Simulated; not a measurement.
# NiS2 (3R (MoS2) bulk type): independent-particle optics, part 2 of 2

How does NiS2 (3R (MoS2) bulk type) absorb light if electrons and holes don't interact? Plan: optics with PBE on 6×6×6; optics with r2SCAN on 6×6×6.

Plane waves, PAW; no local fields, no excitons; no spin polarisation. Earlier steps stand in the parts before.

## (3) Optics, r2SCAN

The input, input.yaml:

```yaml
crystal:
  lattice:
    - [1.7255317181, 0.996236202, 4.9172995063]
    - [-1.7255317181, 0.996236202, 4.9172995063]
    - [0.0, -1.9924724039, 4.9172995063]
  atoms:
    - { symbol: Ni, position: [-3.1406e-05, -3.1406e-05, -3.1406e-05] }
    - { symbol: S, position: [0.4072587151, 0.4072587151, 0.4072587151] }
    - { symbol: S, position: [0.2594393576, 0.2594393576, 0.2594393576] }
kpoints:
  mp_grid: { grid: [6, 6, 6] }
hamiltonian:
  xc: r2scan
scf:
  occupations: { method: fermi_dirac, width: 0.02 }
output:
  optics:
    e_range: [0, 12]
    de: 0.05
    sigma: 0.1
    bands: { spectra_wanted_up_to: 12 }
```

Started as:

```sh
dft run input.yaml --threads 4 --pin off --max-ram 3686MiB --backend cpu --events-out ev --progress --plain --runs-dir out
```

What it wrote:

```text
Warning: RAYON_NUM_THREADS=4 ignored (pool sized by the plan → 4); use --threads N
basis.fft_grid_basis auto: the FFT boxes are laid along the combinations [[1, 0, -1], [0, 1, -1], [0, 0, 1]] of the cell's own vectors, 3.451, 3.451 and 5.306 Å long. The dense box has 27×27×40 points. Along the cell's own vectors, as sized, it would have 40×40×40, 2.19 times as many. Of the 6 symmetry operations that the crystal satisfies within crystal.symmetry.tolerance (time reversal apart; of a slab, those that keep its plane) the dense box along the cell's own vectors carries 6, and the one as laid loses 4 of those. basis.fft_grid_basis: typed keeps the cell's own vectors: state it where this run's energies or levels are differenced outside the engine with another run's, or held beside a run that keeps those vectors.
Engine: dft, aarch64-unknown-linux-gnu
Pseudopotentials: kind: paw
Pseudopotential: Ni, paw, valence charge 18, recommended cutoff 500 eV (meta_gga), Ni.paw
Pseudopotential: S, paw, valence charge 6, recommended cutoff 500 eV (meta_gga), S.paw
Functional definition: r2SCAN
  parameter k0 = 0.174
  parameter k1 = 0.065
  parameter a1 = 4.9479
  exchange = r2scan_x(k0 = k0, k1 = k1, a1 = a1)
  correlation = r2scan_c
Crystal: 3 atoms, lattice volume = 50.718 Å³
Basis set: ecut = 500 eV, 1289 PW (Γ), FFT grids on a1−a3, a2−a3, a3, exchange–correlation on 108×108×160 points (64 copies of the dense FFT grid, shifted against one another)
Bands: 19, of which v1, the nominal top of the filled ones, is band 15 counted from 1 (14 counted from 0)
Symmetry: 6 space group operations
Space group: R3m (ITA 160), of the structure as read, at distance tolerance 3.7e-5 Å
k-points: 32 of 216 (time reversal used)
Non-local potential: Ni, projectors of the file, l = 0: 3, l = 1: 2, l = 2: 3, l = 3: 1
Non-local potential: S, projectors of the file, l = 0: 2, l = 1: 2, l = 2: 2
PAW form: soft (Blöchl's): semilocal exchange-correlation on the pseudo side does not see the compensation charge
PAW frozen core: Ni, regenerated for the run's functional (the file was generated under x = pbe(κ = 0.804, μ = 0.2195149727645171), c = pbe(β = 0.06672455060314922))
PAW frozen core: S, regenerated for the run's functional (the file was generated under x = pbe(κ = 0.804, μ = 0.2195149727645171), c = pbe(β = 0.06672455060314922))
PAW one-centre angular grid: Ni, 590 points (default); XC on 160 Gauss nodes
PAW one-centre angular grid: S, 302 points (default); XC on 160 Gauss nodes
Initial density: superposition of atomic densities (neutral atoms: chi_scale 0, normalization atom), corrected by the library's trained network
Initial wavefunctions: pseudopotential atomic-orbital guess
Functional: x = r2scan, c = r2scan; τ floored in thin density (d = 2e-4 eV/Å³)
SCF iter   1: F=—  HF=-7657.291716 eV  |F-HF|=—  |Δ(HF+E_count)|=         —  Δρ=4.35e-2  dr2=8.18e-1  dr2_τ=7.69e-2  ethr=1.77e-3  ⟨swp⟩=6.2  Hψ=3290  notcnv=0
preconditioner: auto → LDOS  [metal: Δε(μ)=0.020 eV  Ē_g=9.419 eV  σ=0.020 eV  W_gap=0.25  n_scr=14 (ndim 8)  ℏωp=24.5 eV  f_vac=0.025  D(μ)=1.58/eV (n_scr^D=14)  β→1.0]
SCF iter   2: F=—  HF=-7657.304454 eV  |F-HF|=—  |Δ(HF+E_count)|=   1.27e-2  Δρ=8.14e-3  dr2=4.73e-2  dr2_τ=3.99e-3  ethr=1.77e-3  ⟨swp⟩=2.8  Hψ=1212  notcnv=0
SCF iter   3: F=—  HF=-7657.314895 eV  |F-HF|=—  |Δ(HF+E_count)|=   1.04e-2  Δρ=1.42e-2  dr2=7.66e-2  dr2_τ=9.26e-4  ethr=1.58e-4  ⟨swp⟩=3.6  Hψ=1366  notcnv=0
SCF iter   4: F=—  HF=-7657.300515 eV  |F-HF|=—  |Δ(HF+E_count)|=   1.44e-2  Δρ=2.64e-3  dr2=1.86e-3  dr2_τ=3.06e-5  ethr=1.58e-4  ⟨swp⟩=2.8  Hψ=1056  notcnv=0
SCF iter   5: F=—  HF=-7657.300197 eV  |F-HF|=—  |Δ(HF+E_count)|=   3.18e-4  Δρ=6.88e-4  dr2=2.29e-4  dr2_τ=2.28e-6  ethr=6.22e-6  ⟨swp⟩=2.5  Hψ=1369  notcnv=0
SCF iter   6: F=—  HF=-7657.300192 eV  |F-HF|=—  |Δ(HF+E_count)|=   4.74e-6  Δρ=4.12e-4  dr2=6.49e-5  dr2_τ=5.15e-7  ethr=7.63e-7  ⟨swp⟩=2.2  Hψ=828  notcnv=0
SCF iter   7: F=—  HF=-7657.300191 eV  |F-HF|=—  |Δ(HF+E_count)|=   1.56e-6  Δρ=2.00e-4  dr2=1.40e-5  dr2_τ=1.20e-7  ethr=2.16e-7  ⟨swp⟩=1.0  Hψ=608  notcnv=0
SCF iter   8: F=—  HF=-7657.300188 eV  |F-HF|=—  |Δ(HF+E_count)|=   2.54e-6  Δρ=2.90e-5  dr2=3.21e-7  dr2_τ=5.61e-9  ethr=4.68e-8  ⟨swp⟩=1.2  Hψ=634  notcnv=0
SCF iter   9: F=—  HF=-7657.300189 eV  |F-HF|=—  |Δ(HF+E_count)|=   1.18e-6  Δρ=3.89e-6  dr2=4.05e-9  dr2_τ=1.82e-10  ethr=1.07e-9  ⟨swp⟩=2.7  Hψ=992  notcnv=0
SCF iter  10: F=—  HF=-7657.300189 eV  |F-HF|=—  |Δ(HF+E_count)|=   1.09e-9  Δρ=4.39e-7  dr2=1.35e-10  dr2_τ=4.20e-12  ethr=1.35e-11  ⟨swp⟩=2.2  Hψ=1042  notcnv=0
SCF iter  11: F=—  HF=-7657.300189 eV  |F-HF|=—  |Δ(HF+E_count)|=  4.73e-11  Δρ=2.25e-7  dr2=1.86e-11  dr2_τ=1.97e-13  ethr=1.00e-12  ⟨swp⟩=2.6  Hψ=933  notcnv=0
SCF iter  12: F=-7657.300189 eV  HF=-7657.300189 eV  |F-HF|=9.09e-13  |Δ(HF+E_count)|=  3.64e-12  Δρ=3.07e-8  dr2=3.70e-13  dr2_τ=1.66e-14  ethr=1.00e-12  ⟨swp⟩=3.0  Hψ=1303  notcnv=0
SCF 1 converged in 12 iterations: F = -7657.300189 eV  dr2 = 3.70e-13
NSCF: frozen V_eff on 32 k-points
Optics k sum: 0 of 32 k-points
[...]
WARN: output.optics: on 1 of the rows wanted, those up to 12.000 eV, the energy-loss function is not bounded in the bands left out, and is left empty along some axis. In full: what the bands over the 31 summed would add to eps1, eps2 and the energy-loss function is held between a lower and an upper bound (8 Lanczos steps). eps1, eps2 and their loss function (loss_summed_bands) are given on every row as the summed bands alone make them. Along an axis, on a row where the two bounds hold the loss function to about 1 % of the greater of itself and 0.5 % of |1/eps|, its cell (loss_completed) is given, with the completed eps1 and eps2 that it is formed of (a cell that is left empty reads nan in the table and null in the record). The two bounds hold it so along every axis on 239 of the 240 rows up to 12.000 eV; on the other 1, the lowest at 0.050 eV, those cells are left empty along some axis; the steps ended with no row wanted left that a further step could bound, as where the summed bands' own error is too great, or, of a sum inside the cells of its k-points, where these part, or are assumed to part, too far in what the bands left out add (a denser output.optics.nscf_kmesh narrows that). The run works to bound the rows up to 12.000 eV and no higher ones: a peak of the loss function over that energy may be left empty with no warning. To have the run work for it, set output.optics.bands.spectra_wanted_up_to to a higher energy. perfect_screening_sum, loss_f_sum_n_eff and, beside carriers, perfect_screening_limit are those of loss_summed_bands: over the bounded function the two sums would run over rows that are not all bounded, and lack what the bands left out lay past the top of the energy grid. Bounded is said of the bands left out alone, which are those that the basis at basis.ecutwfc holds: it says nothing of that cutoff, of the k-point mesh, of what the sum inside its cells errs by (eps2_relative_error), of the factors of all_electron_strengths, nor of how far the SCF is converged. The bands left out are taken at the k-points, and what their mean over the points' cells stands off that by is in neither bound: the run's estimate of it, which the test of a row counts in, is 0.03 % of |eps| at the most among the values given; where the mean stood off by over 0.5 % the points' spread read 0.1 to 3 times that
SCF converged after 12 iterations
Free energy (F): -7657.300189 eV
Harris-Foulkes:  -7657.300189 eV  (|F-HF|=9.09e-13)
Internal energy: -7657.297800 eV  (E = F + TS)
E sigma→0 (E₀):  -7657.298995 eV
Entropy (-TS):   -0.002389 eV (-0.796 meV/atom)
Fermi energy:    9.437681 eV
--- Per-component energies (eV) ---
  E_band       = -462.461635
  E_kinetic    = 496.031379
  E_local      = -5738.681959  (includes V_loc(G=0)·N_el)
  E_nonlocal   = 701.919177
  E_hartree    = 2471.024456
  E_xc         = -261.236152
  E_vxc        = -304.842538  (∫ρ·V_xc dr)
  E_paw        = -2866.328849  (= ΣΔE_a)
  E_vpaw       = -576.502605  (= ΣTr[D̂ρ^β])
  E_aug_tail   = 0.000230  (compensation charges beyond the density's cutoff)
  E_vtau       = 17.565805  (kinetic-family band-sum trace: ∫τ·v_τ [+ j·A + Jᵃ·Aᵃ] dr)
  E_ewald      = -2459.506479
  E_core_change = -0.519602  (= ΣΔE_core)
  E_smearing   = -0.002389  (= −TS)
  E_closure    = 0.000000  (closes the sum)
  Σ components = -7657.300189   (vs F -7657.300189, Δ=0.00e0)
--- Band table (eV; the first three rows and the last of 32) ---
  k-point 0: bands = ["-98.1429", "-57.4586", "-56.8977", "-56.8977", "-8.5555", "-3.6775", "1.3635", "3.9194", "3.9194", "5.7665", "5.7665", "7.2127", "9.4810", "9.4810", "9.5714", "9.5714", "11.5744", "12.6261", "16.3958"]
  k-point 1: bands = ["-98.1429", "-57.4585", "-56.8987", "-56.8979", "-8.3203", "-3.5705", "1.6173", "3.3799", "4.0377", "5.5231", "5.5706", "7.0884", "8.4117", "8.6949", "8.9785", "9.6593", "11.9466", "13.8291", "16.0450"]
  k-point 2: bands = ["-98.1428", "-57.4583", "-56.9007", "-56.8984", "-7.7866", "-3.3312", "1.7153", "2.7132", "4.3182", "5.0058", "5.1025", "6.6807", "7.5741", "7.7998", "8.0815", "9.8168", "11.8311", "14.0615", "15.0492"]
  k-point 31: bands = ["-98.1429", "-57.4586", "-56.8977", "-56.8977", "-8.2990", "-4.6986", "3.5579", "3.8592", "3.8592", "5.8308", "5.8308", "7.5411", "8.5539", "9.3575", "9.3575", "9.8407", "9.8407", "12.2939", "16.1336"]
```

Run time: 62 s. Hardware: 4 threads of Arm Neoverse V1, shared host; peak memory 0.83 GiB.

From the head of optics.tsv:

```
# eps2_relative_error = 0.0014
# drude_weight_relative_error = 0.0149
# drude_damping_ev = 0e0
# drude_plasma_energy_squared_ev2(xx yy zz xy xz yz) = 3.910611 3.910611 4.925138 -0.000000 -0.000000 0.000000
# drude_plasma_energy_ev(xx yy zz) = 1.977527 1.977527 2.219265
# f_sum_n_eff(xx yy zz) = 14.567690 14.567690 14.751218 of n_electrons = 30.000000
# n_bands = 31
# n_bands_set_by = photon_energy
# valid_up_to_ev = 15.983199
```

The dielectric function from optics.tsv (yy equals xx), one row in 8 (narrow peaks fall between the rows):

```tsv
E (eV)	ε₂ xx	ε₂ zz	ε₁ xx	ε₁ zz
0.05	22.12	11.48	-1494.60	-1914.80
0.45	27.29	26.19	3.35	-25.68
0.85	17.27	7.75	4.33	-3.41
1.25	14.01	5.67	8.44	3.24
1.65	14.44	6.26	9.05	3.52
2.05	18.27	4.25	8.59	4.69
2.45	18.01	4.67	-11.04	3.49
2.85	3.21	2.24	-4.41	5.00
3.25	1.79	2.80	0.95	5.70
3.65	2.33	2.65	5.19	6.24
4.05	9.80	3.29	5.83	6.96
4.45	6.93	2.42	-2.31	6.41
4.85	3.02	1.91	0.07	9.29
5.25	2.50	2.79	2.57	13.41
5.65	4.33	16.93	4.26	16.28
6.05	5.89	18.80	1.05	0.63
6.45	2.89	9.48	1.74	-0.52
6.85	6.53	8.09	3.55	0.44
7.25	5.38	8.12	0.46	1.15
7.65	3.47	9.19	0.39	-0.08
8.05	2.92	7.13	1.34	-2.93
8.45	2.72	5.53	2.36	-1.22
8.85	3.41	4.78	2.77	-1.78
9.25	5.45	4.78	4.45	-0.06
9.65	7.64	4.89	2.03	-1.12
10.05	6.01	4.23	-1.55	-1.12
10.45	3.95	5.04	-1.01	-1.05
10.85	3.24	3.89	-0.27	-1.58
11.25	3.48	3.84	0.64	-1.45
11.65	4.78	4.06	0.81	-1.95
```

Tallest peaks of ε₂ (mean of the periodic axes): 24.6 at 0.10 eV, 34.4 at 0.35 eV, 18.7 at 2.30 eV. The bands are partly filled, so the low end hangs on the mesh and the damping.

## (4) Comparison

```
 level   mesh  tallest peak of ε₂  time
   PBE  6×6×6     52.7 at 0.10 eV  47 s
r2SCAN  6×6×6     34.4 at 0.35 eV  62 s
```

## (5) What came out

The summary covers parts 1 to 2.

```
                  quantity            value
   tallest peak of ε₂, PBE  52.7 at 0.10 eV
tallest peak of ε₂, r2SCAN  34.4 at 0.35 eV
```

What this shows: The bands overlap (by 0.3 to 0.4 eV on the mesh), so no ε∞ is quoted there; free carriers add a Drude term, which without damping shows in ε₁ alone. For such bands the peaks and the Drude weight on a 6×6×6 mesh aren't converged.
